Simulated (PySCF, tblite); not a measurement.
**C3H10BrFSi3: geometry, infrared bands and NMR shifts**

Aim: predict the infrared bands and NMR shifts of C3H10BrFSi3 (`C[SiH2][SiH2]/C(=C\F)[SiH2]Br`).

Programs: tblite 0.8.0 and PySCF 2.14.0, with density-fitted response routines of our own. Each step states its level of theory. These are calculated values for one molecule in the gas phase, unless marked as measured. Atoms count from 0, in the outputs and in this text.

## (1) The starting structure

18 atoms, charge 0, multiplicity 1; geometry from: force field or distance geometry start.

Bonds of the start (Å): C0–Si1 1.85, Si1–Si2 2.34, Si2–C3 1.83, C3–C4 1.36, C4–F5 1.35, C3–Si6 1.84, Si6–Br7 2.22, C0–H8 1.09, C0–H9 1.11, C0–H10 1.10, Si1–H11 1.48, Si1–H12 1.48, Si2–H13 1.49, Si2–H14 1.48, C4–H15 1.09, Si6–H16 1.49, Si6–H17 1.48.

## (2) Optimising the geometry with GFN2-xTB

The job: settings as JSON, then the geometry in Å.

```
{"job": {"kind": "relax", "xc": "GFN2-xTB", "basis": "xTB"}, "charge": 0, "multiplicity": 1}
C     -2.488800     0.523100     0.524100
Si    -1.676800     0.377500    -1.128600
Si     0.126200    -1.097600    -0.943000
C      1.279400    -0.528300     0.360300
C      1.266400    -0.995900     1.632400
F      0.377900    -1.919200     2.042300
Si     2.461300     0.747300    -0.230000
Br     1.819000     2.690500     0.626600
H     -1.805000     0.907500     1.286100
H     -3.351600     1.212200     0.476900
H     -2.878700    -0.441400     0.873400
H     -1.170000     1.697400    -1.559400
H     -2.643400    -0.112400    -2.130200
H      0.830800    -1.198400    -2.251400
H     -0.391600    -2.445700    -0.625200
H      1.915500    -0.702100     2.453200
H      3.821100     0.441400     0.285500
H      2.499500     0.850600    -1.704600
```

Started as:

```bash
> OMP_NUM_THREADS=1 python probes_run.py task.json out
```

One launch serves the whole session: the jobs run in the order shown.

Log:

```text
step      E/eV     max force
  0    -694.39664    2.508
  1    -694.51987    1.727
  2    -694.56075    0.367
  3    -694.57395    0.403
  4    -694.60507    0.392
  5    -694.62052    0.396
  6    -694.63893    0.325
  7    -694.64594    0.198
  8    -694.65037    0.143
  9    -694.65305    0.123
 10    -694.65520    0.088
 11    -694.65660    0.082
 12    -694.65800    0.093
 13    -694.65965    0.133
 14    -694.66143    0.130
 15    -694.66293    0.080
 16    -694.66409    0.077
 17    -694.66508    0.069
 18    -694.66596    0.071
 19    -694.66666    0.060
 20    -694.66725    0.064
 21    -694.66787    0.067
 22    -694.66859    0.082
 23    -694.66932    0.077
 24    -694.66993    0.050
 25    -694.67039    0.044
 26    -694.67077    0.050
 27    -694.67110    0.048
 28    -694.67134    0.033
 29    -694.67151    0.029
 30    -694.67164    0.025
 31    -694.67178    0.040
 32    -694.67193    0.041
 33    -694.67206    0.029
 34    -694.67217    0.027
 35    -694.67227    0.025
 36    -694.67236    0.034
 37    -694.67245    0.028
 38    -694.67253    0.028
 39    -694.67260    0.024
 40    -694.67268    0.032
 41    -694.67278    0.037
 42    -694.67290    0.027
 43    -694.67300    0.030
 44    -694.67308    0.023
 45    -694.67317    0.032
 46    -694.67332    0.038
 47    -694.67357    0.048
 48    -694.67391    0.062
 49    -694.67430    0.056
 50    -694.67468    0.056
 51    -694.67504    0.048
 52    -694.67550    0.051
 53    -694.67612    0.062
 54    -694.67686    0.070
 55    -694.67767    0.081
 56    -694.67855    0.082
 57    -694.67948    0.087
 58    -694.68047    0.087
 59    -694.68125    0.076
 60    -694.68237    0.114
 61    -694.68338    0.079
 62    -694.68499    0.057
 63    -694.68599    0.091
 64    -694.68693    0.130
 65    -694.68833    0.179
 66    -694.68939    0.134
 67    -694.69102    0.078
 68    -694.69165    0.077
 69    -694.69241    0.075
 70    -694.69316    0.071
 71    -694.69401    0.052
 72    -694.69457    0.050
 73    -694.69494    0.050
 74    -694.69525    0.050
 75    -694.69563    0.048
 76    -694.69626    0.069
 77    -694.69719    0.087
 78    -694.69810    0.072
 79    -694.69877    0.060
 80    -694.69919    0.048
 81    -694.69952    0.064
 82    -694.69985    0.058
 83    -694.70021    0.032
 84    -694.70038    0.036
 85    -694.70065    0.044
 86    -694.70099    0.054
 87    -694.70146    0.060
 88    -694.70187    0.050
 89    -694.70209    0.042
 90    -694.70227    0.046
 91    -694.70249    0.045
 92    -694.70305    0.047
 93    -694.70360    0.073
 94    -694.70420    0.070
 95    -694.70464    0.050
 96    -694.70497    0.034
 97    -694.70523    0.038
 98    -694.70555    0.056
 99    -694.70582    0.055
100    -694.70597    0.073
101    -694.70644    0.057
102    -694.70674    0.047
103    -694.70718    0.035
104    -694.70764    0.043
105    -694.70823    0.043
106    -694.70877    0.043
107    -694.70892    0.073
108    -694.70938    0.066
109    -694.70970    0.049
110    -694.71028    0.063
111    -694.71126    0.076
112    -694.71227    0.086
113    -694.71344    0.080
114    -694.71420    0.056
115    -694.71455    0.057
116    -694.71503    0.051
117    -694.71554    0.050
118    -694.71657    0.079
119    -694.71729    0.062
120    -694.71803    0.057
121    -694.71905    0.049
122    -694.71968    0.050
123    -694.72011    0.044
124    -694.72018    0.101
125    -694.72098    0.056
126    -694.72149    0.034
127    -694.72219    0.038
128    -694.72266    0.044
129    -694.72298    0.039
130    -694.72319    0.041
131    -694.72335    0.029
132    -694.72348    0.028
133    -694.72359    0.028
134    -694.72370    0.027
135    -694.72386    0.028
136    -694.72404    0.030
137    -694.72427    0.036
138    -694.72450    0.038
139    -694.72469    0.032
140    -694.72481    0.022
141    -694.72488    0.022
142    -694.72495    0.021
143    -694.72502    0.024
144    -694.72511    0.024
145    -694.72520    0.025
146    -694.72531    0.027
147    -694.72545    0.035
148    -694.72563    0.050
149    -694.72587    0.055
150    -694.72613    0.043
151    -694.72636    0.038
152    -694.72652    0.030
153    -694.72665    0.029
154    -694.72676    0.026
155    -694.72689    0.027
156    -694.72703    0.029
157    -694.72718    0.025
158    -694.72733    0.036
159    -694.72753    0.038
160    -694.72774    0.032
161    -694.72789    0.028
162    -694.72799    0.028
163    -694.72807    0.017
164    -694.72816    0.013
165    -694.72821    0.012
166    -694.72825    0.014
167    -694.72828    0.011
168    -694.72831    0.012
169    -694.72833    0.012
170    -694.72835    0.011
171    -694.72837    0.012
172    -694.72838    0.011
173    -694.72840    0.010
174    -694.72842    0.010
```

Relaxation path: (not every step is listed)

| step | energy from step 0 (eV) | largest force (eV/Å) |
| --- | --- | --- |
| 0 | 0.0000 | 2.5082 |
| 1 | -0.1232 | 1.7271 |
| 2 | -0.1641 | 0.3673 |
| 3 | -0.1773 | 0.4030 |
| 4 | -0.2084 | 0.3916 |
| 5 | -0.2239 | 0.3956 |
| 6 | -0.2423 | 0.3248 |
| 7 | -0.2493 | 0.1976 |
| 8 | -0.2537 | 0.1434 |
| 24 | -0.2733 | 0.0503 |
| 40 | -0.2760 | 0.0318 |
| 56 | -0.2819 | 0.0823 |
| 72 | -0.2979 | 0.0500 |
| 88 | -0.3052 | 0.0502 |
| 104 | -0.3110 | 0.0426 |
| 120 | -0.3214 | 0.0573 |
| 136 | -0.3274 | 0.0298 |
| 152 | -0.3299 | 0.0305 |
| 168 | -0.3317 | 0.0120 |
| 169 | -0.3317 | 0.0117 |
| 170 | -0.3317 | 0.0112 |
| 171 | -0.3317 | 0.0124 |
| 172 | -0.3317 | 0.0114 |
| 173 | -0.3318 | 0.0102 |
| 174 | -0.3318 | 0.0095 |

Close pairs (by a distance rule), those that changed most:

| bond | before (Å) | after (Å) | change (Å) |
| --- | --- | --- | --- |
| Si2–C3 | 1.831 | 1.911 | +0.080 |
| C0–Si1 | 1.847 | 1.901 | +0.054 |
| C3–C4 | 1.355 | 1.322 | -0.034 |
| C3–Si6 | 1.836 | 1.869 | +0.033 |
| Si6–H16 | 1.486 | 1.457 | -0.029 |
| Si6–H17 | 1.479 | 1.455 | -0.024 |
| C0–H9 | 1.105 | 1.086 | -0.019 |
| Si1–Si2 | 2.337 | 2.320 | -0.017 |

The end geometry stands in the next job.

## (3) Harmonic vibrations with GFN2-xTB

The job: settings as JSON, then the geometry in Å.

```
{"job": {"kind": "ir", "xc": "GFN2-xTB", "basis": "xTB"}, "charge": 0, "multiplicity": 1}
C     -2.094794     0.801933     0.715981
Si    -1.922428     0.146415    -1.059896
Si     0.077500    -1.008830    -1.278443
C      1.198346    -0.593579     0.212099
C      0.996082    -1.191789     1.373099
F      0.036159    -2.127122     1.533892
Si     2.531528     0.712076     0.105602
Br     1.519105     2.579028    -0.549589
H     -1.336723     1.551161     0.930619
H     -3.063590     1.266538     0.874998
H     -1.992091     0.003095     1.446591
H     -1.998205     1.277940    -1.990737
H     -3.060015    -0.740934    -1.350571
H      0.902340    -0.628703    -2.438840
H      0.018268    -2.474826    -1.301176
H      1.532774    -1.036470     2.301446
H      3.132114     1.046154     1.390465
H      3.514871     0.424231    -0.927195
```

Log:

```text
mode    cm-1     km/mol
  1      22.7      1.56
  2      27.1      4.85
  3      31.8      1.19
  4      62.8      1.81
  5      79.8      5.06
  6     139.0      4.21
  7     152.5      0.49
  8     172.3      0.67
  9     188.2      0.56
 10     243.7      0.72
 11     351.8     53.84
 12     359.7      7.17
 13     392.5     15.61
 14     437.2     10.58
 15     437.9      3.52
 16     460.1     30.84
 17     479.0     84.57
 18     545.5     14.95
 19     550.3      9.82
 20     580.6     12.91
 21     609.0     22.91
 22     639.6    385.20
 23     678.3    192.11
 24     729.0    543.62
 25     744.0     46.38
 26     770.5    262.02
 27     787.0    121.06
 28     807.9     44.52
 29     813.8    228.04
 30     829.2     75.68
 31     840.1    100.16
 32     981.6    126.21
 33    1056.4    137.49
 34    1280.3      1.79
 35    1371.5      8.19
 36    1484.2      1.12
 37    1490.6      0.58
 38    1653.0    199.86
 39    2163.7    159.36
 40    2183.8    470.64
 41    2216.8    118.65
 42    2229.3    456.19
 43    2311.9    302.36
 44    2339.3    187.70
 45    3024.6     36.77
 46    3025.7     15.31
 47    3028.8     28.62
 48    3039.0     10.69
```

The strongest bands and the atoms that carry them (share of the mass-weighted mode):

```csv
cm⁻¹,km/mol,atoms
640,385.2,"H12 35 %, H11 29 %, H13 12 %"
729,543.6,"H16 38 %, H17 36 %"
770,262.0,"H16 48 %, H17 46 %"
814,228.0,"H13 28 %, H14 26 %, H9 14 %"
1653,199.9,"C3 49 %, C4 48 %"
2184,470.6,"H12 86 %, H13 10 %"
2229,456.2,"H11 61 %, H14 36 %"
2312,302.4,H16 88 %
```

## (4) Nuclear shieldings: PBE0/pcSseg-1

The job, as its differences from that of step 3:

```diff
@@ -1,2 +1,2 @@
-{"job": {"kind": "ir", "xc": "GFN2-xTB", "basis": "xTB"}, "charge": 0, "multiplicity": 1}
+{"job": {"kind": "nmr", "xc": "PBE0", "basis": "pcSseg-1"}, "charge": 0, "multiplicity": 1}
 C     -2.094794     0.801933     0.715981
```

Method: GIAO PBE0/pcSseg-1 NMR shielding, non-relativistic, gas phase.

Log:

```text
coarse grid: 72128 points
cycle   1  E = -3661.5325766374  dE = -6.655e-01  |g| = 8.797e-01  |ddm| = 3.913e+00
cycle   2  E = -3661.4888392973  dE =  4.374e-02  |g| = 8.092e-01  |ddm| = 9.864e-01
cycle   3  E = -3661.6004839754  dE = -1.116e-01  |g| = 2.373e-01  |ddm| = 6.931e-01
cycle   4  E = -3661.6115189635  dE = -1.103e-02  |g| = 6.688e-02  |ddm| = 2.030e-01
cycle   5  E = -3661.6125247580  dE = -1.006e-03  |g| = 2.301e-02  |ddm| = 8.160e-02
cycle   6  E = -3661.6126267494  dE = -1.020e-04  |g| = 4.751e-03  |ddm| = 2.174e-02
cycle   7  E = -3661.6126309389  dE = -4.190e-06  |g| = 1.362e-03  |ddm| = 4.853e-03
final grid: 147800 points
cycle   8  E = -3661.6126225583  dE =  2.673e-07  |g| = 1.870e-03  |ddm| = 3.834e-03
cycle   9  E = -3661.6126217776  dE =  7.807e-07  |g| = 2.718e-03  |ddm| = 3.760e-03
cycle  10  E = -3661.6126233226  dE = -1.545e-06  |g| = 2.348e-04  |ddm| = 2.213e-03
cycle  11  E = -3661.6126233331  dE = -1.050e-08  |g| = 3.310e-05  |ddm| = 2.289e-04
cycle  12  E = -3661.6126233333  dE = -2.192e-10  |g| = 1.082e-05  |ddm| = 3.460e-05
converged SCF energy = -3661.6126233333

GIAO shielding tensors (ppm)
atom      isotropic    diamagn.    paramagn.     s11        s22        s33       span
  0 C      195.679     254.768     -59.088    188.459    197.650    200.929     12.470
  1 Si     431.370     880.787    -449.417    410.167    416.336    467.607     57.440
  2 Si     436.822     881.839    -445.016    400.811    445.690    463.966     63.154
  3 C       75.198     270.698    -195.501    -26.025     79.368    172.250    198.275
  4 C       16.999     248.320    -231.321    -99.513     69.818     80.692    180.205
  5 F      221.981     476.738    -254.757     86.001    242.889    337.053    251.052
  6 Si     366.241     879.224    -512.983    330.700    371.772    396.250     65.550
  7 Br    2731.157    3127.318    -396.162   2549.067   2759.747   2884.656    335.589
  8 H       31.312      33.765      -2.452     25.537     29.938     38.461     12.924
  9 H       31.319      29.001       2.318     26.145     27.443     40.370     14.225
 10 H       31.607      33.207      -1.600     26.515     30.218     38.086     11.571
 11 H       27.702      29.515      -1.813     24.439     25.858     32.810      8.371
 12 H       27.683      29.120      -1.437     24.057     25.037     33.955      9.898
 13 H       27.566      30.087      -2.520     23.717     26.858     32.123      8.407
 14 H       27.116      29.554      -2.438     23.287     25.130     32.929      9.642
 15 H       24.466      30.418      -5.952     20.668     23.447     29.284      8.616
 16 H       26.216      28.001      -1.785     21.638     24.587     32.422     10.784
 17 H       26.167      27.558      -1.391     21.871     24.151     32.479     10.608
```

It took 73 s on 1 thread of Arm Neoverse V1, shared host; peak memory 1 GiB.

Shifts follow as δ = σ(reference) − σ, with reference shieldings (ppm) from runs at the same level and on the same kind of geometry: 1H TMS 31.72, 13C TMS 186.9, 29Si TMS 349.2, 19F CFCl3 170.9, 79Br HBr 2622. The references are single molecules in the gas phase, so shifts against H2O, NH3, PH3, H3PO4 or CFCl3 are not on the usual liquid scales and can be off by tens of ppm. Atoms listed in one row are averaged.

| atoms | environment | σ (ppm) | δ (ppm) | δ scaled to CDCl3 |
| --- | --- | --- | --- | --- |
| C4 | alkene CH | 17.0 | 169.9 | 163.9 |
| C3 | fully substituted alkene carbon | 75.2 | 111.7 | 107.1 |
| C0 | methyl carbon bonded to Si | 195.7 | -8.8 | -10.5 |
| H15 | hydrogen on an alkene CH | 24.47 | 7.25 | 6.94 |
| H16, H17 | hydrogen on a silicon bonded to C, Br | 26.19 | 5.53 | – |
| H13, H14 | hydrogen on a silicon bonded to C, Si | 27.34 | 4.38 | – |
| H11, H12 | hydrogen on a silicon bonded to C, Si | 27.69 | 4.02 | – |
| H8, H9, H10 | hydrogen on a methyl carbon bonded to Si | 31.41 | 0.30 | 0.39 |
| Si6 | silicon bonded to C, Br, 2 H | 366.2 | -17.1 | – |
| Si1 | silicon bonded to C, Si, 2 H | 431.4 | -82.2 | – |
| Si2 | silicon bonded to C, Si, 2 H | 436.8 | -87.7 | – |
| F5 | vinylic fluorine | 222.0 | -51.0 | – |
| Br7 | bromine bonded to Si | 2731 | -109 | – |

The scaled column applies a straight-line fit of computed shieldings to shifts measured in CDCl3, with any fitted terms for Cl, Br or S neighbours, and one for carbons that bear F (root-mean-square error 0.16 ppm for H, 1.9 ppm for C).

The run also stored atomic charges by several schemes (e):

```
atoms  Mulliken    IAO  Hirshfeld  ESP fit
   C0     -0.62  -0.70      -0.21    -0.43
  Si1      0.35   0.47       0.25     0.45
  Si2      0.39   0.43       0.22     0.09
   C3     -0.81  -0.59      -0.21    -0.11
   C4      0.31   0.18       0.06     0.05
   F5     -0.27  -0.27      -0.07    -0.15
  Si6      0.79   0.75       0.33     0.08
  Br7     -0.37  -0.27      -0.10    -0.14
```

Mayer bond orders: C0–Si1 0.96, Si1–Si2 0.89, Si2–C3 0.78, C3–C4 1.87, C4–F5 0.95, C3–Si6 0.89, Si6–Br7 0.90.

Orbitals, density, ELF and potential are computed afterwards from the orbital file.

Frontier orbitals at PBE0/pcSseg-1, with the share of their density that lies nearest to each atom:

| orbital | energy (eV) | lies on |
| --- | --- | --- |
| HOMO | -7.85 | C3, C4 about 22 % each; Si1, Si2 about 12 % each; F5 8 % |
| LUMO | -0.99 | C4 30 %; C3 22 %; Si6 8 % |

ELF in a plane through or near 4 of the atoms.

Ten even steps from ' ' (0.00) to '@' (1.00):
```
                                                        
                                                        
                      ......                            
                    ++@@@@@@--                          
                  ..%%@@@@@@##::                        
                    ##@@@@@@**--::..    ::--::          
                    ::##@@--..--**==::==%%@@@@++        
                    ..--..**##::@@##==%%@@@@@@@@==      
                ..==**%%##....++@@##++@@@@@@@@@@++      
              ..==****++%%##--++++--::**@@@@@@##..      
              ..==**##++**==..........::--==--..        
                ..++##**##::                            
                ++##==--==--      ****::                
              **@@@@@@%%--..      %%@@**                
              ##@@@@@@##..        **##--                
              ::%%@@@@--                                
                                                        
                                                        
                                                        
                                                        
```
The map spans 11.9 Å across and 10.3 Å up, centred on the molecule. Atoms in the plane (x, y in Å): Si2 (0.0, 1.3), C4 (-1.2, -1.2), H12 (3.2, 1.0), H15 (-1.9, -2.1).

log10 of the density (e/Å³) in the same plane.

Ten even steps from ' ' (-4.0) to '@' (1.4):
```
                                                        
                    ..........                          
                  ..::::::::::....                      
                ..::--======----::::......              
          ......::--==++****++==----::::::::....        
      ....::::::::--==**####**++++========----::..      
      ..::::::::----==****##****++++++++++++==--::..    
    ....::------====++****@@@@##************++==--::    
    ....::----====++******####**********####**==--::..  
      ..::----==++**######****++++++++****++++==--..    
      ..::::--==++**######**++++++++++++++====--::..    
      ....::--==++**##%%##**==============--::::..      
        ..::--==++####@@##**++====++++==--::::..        
        ....--==**######**++============--::..          
          ..::==++******++====----====--::..            
            ..--========----::..::::::::..              
              ..::::::::....                            
                                                        
                                                        
                                                        
```
The map spans 11.9 Å across and 10.3 Å up, centred on the molecule. Atoms in the plane (x, y in Å): Si2 (0.0, 1.3), C4 (-1.2, -1.2), H12 (3.2, 1.0), H15 (-1.9, -2.1).

On the surface of density 0.002 e/bohr³ the electrostatic potential runs from -0.52 V near F5 to 1.46 V near H15.

## (5) What came out

| quantity | value |
| --- | --- |
| strongest single infrared mode (GFN2-xTB) | 729 cm⁻¹, 544 km/mol |
| zero-point energy (GFN2-xTB) | 69.8 kcal/mol |
| 13C shifts against TMS (PBE0/pcSseg-1) | 169.9, 111.7, -8.8 ppm |
| 1H shifts against TMS (PBE0/pcSseg-1, means over atoms taken as alike) | 7.25, 5.53, 4.38, 4.02, 0.30 ppm |
| 29Si shifts against TMS (PBE0/pcSseg-1) | -17.1, -82.2, -87.7 ppm |
| 19F shifts against CFCl3 (PBE0/pcSseg-1) | -51.0 ppm |
| 79Br shifts against HBr (PBE0/pcSseg-1) | -109 ppm |
| surface potential, least and greatest | -0.52 V and 1.46 V |

In words: Relaxing lowered the energy by 0.332 eV in 174 steps; the close pair that moved most is Si2–C3, from 1.831 to 1.911 Å. No mode is imaginary among the 48: a minimum at this level. The strongest single mode, at 729 cm⁻¹, moves mainly H16 and H17. GFN2-xTB is a fitted tight-binding method: band positions and strengths are rough. Its intensities can rank the bands wrongly. The most deshielded hydrogen is H15 (hydrogen on an alkene CH), at 7.25 ppm: attached to an sp2 carbon and in the plane of the double bond. At PBE0/pcSseg-1: The largest span, 336 ppm, is at Br7, where the paramagnetic term is -396 ppm. At PBE0/pcSseg-1, counted by nearest atom on the grid, the HOMO lies on C3, C4 about 22 % each; Si1, Si2 about 12 % each, the LUMO on C4 30 %; C3 22 %. Spin-orbit coupling is left out, which matters for shieldings and couplings at and beside the heavy atoms.
